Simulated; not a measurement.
# ZrGeMo: the cost of one run

Method: DFT PBE, scalar-relativistic, plane waves, PAW.

3 further runs of the same task are left out: 2 that didn't finish, 1 set aside as unsound or not needed.

### Step 1. The structure to begin with

Symmetry: P4/mmm, No. 123, tetragonal system. The conventional cell has a = 3.627 Å, b = 3.627 Å, c = 4.891 Å, α = 90.00°, β = 90.00°, γ = 90.00°. Zr (site symmetry 4/mmm) is surrounded by 2 Mo at 2.45 Å. Ge (site symmetry 4/mmm) has 4 Mo at 2.56 Å as nearest neighbours. Mo (site symmetry 4/mmm) is surrounded by 2 Zr at 2.45 Å and 4 Ge at 2.56 Å.

Coordinates:

```cif
data_structure
_symmetry_space_group_name_H-M 'P 1'
_symmetry_Int_Tables_number 1
_cell_length_a 3.6269
_cell_length_b 3.6269
_cell_length_c 4.8911
_cell_angle_alpha 90.000
_cell_angle_beta 90.000
_cell_angle_gamma 90.000
_cell_volume 64.34
loop_
_atom_site_label
_atom_site_type_symbol
_atom_site_fract_x
_atom_site_fract_y
_atom_site_fract_z
_atom_site_occupancy
Zr1 Zr 0.50000 0.50000 0.00000 1
Ge1 Ge 0.00000 0.00000 0.50000 1
Mo1 Mo 0.50000 0.50000 0.50000 1
```

The cell is invented: random cell by space group and Wyckoff sites (P4/mmm, No. 123). Lengths come from tabulated atomic sizes and are only a guess.

### Step 2. Probe: one point on a coarse mesh

File input.yaml:

```yaml
crystal:
  lattice:
    - [3.62693449, 0.0, 0.0]
    - [0.0, 3.62693449, 0.0]
    - [0.0, 0.0, 4.89106698]
  atoms:
    - { symbol: Zr, position: [0.5, 0.5, 0.0] }
    - { symbol: Ge, position: [0.0, 0.0, 0.5] }
    - { symbol: Mo, position: [0.5, 0.5, 0.5] }
basis:
  ecutwfc: 420
kpoints:
  mp_grid: { grid: [6, 6, 4] }
hamiltonian:
  xc: pbe
scf:
  occupations: { method: gaussian, width: 0.1 }
  lower_state_search: "off"
output:
  forces: true
  stress: true
  eigenvalues: true
```

Command:

```bash
$ dft run input.yaml --threads 1 --pin off --max-ram 2560MiB --backend cpu --events-out ev --progress --plain --runs-dir out
```

What time and memory should one allow on 1 thread of Arm Neoverse V2, shared host?

About 3 s, with a peak of 0.36 GiB.
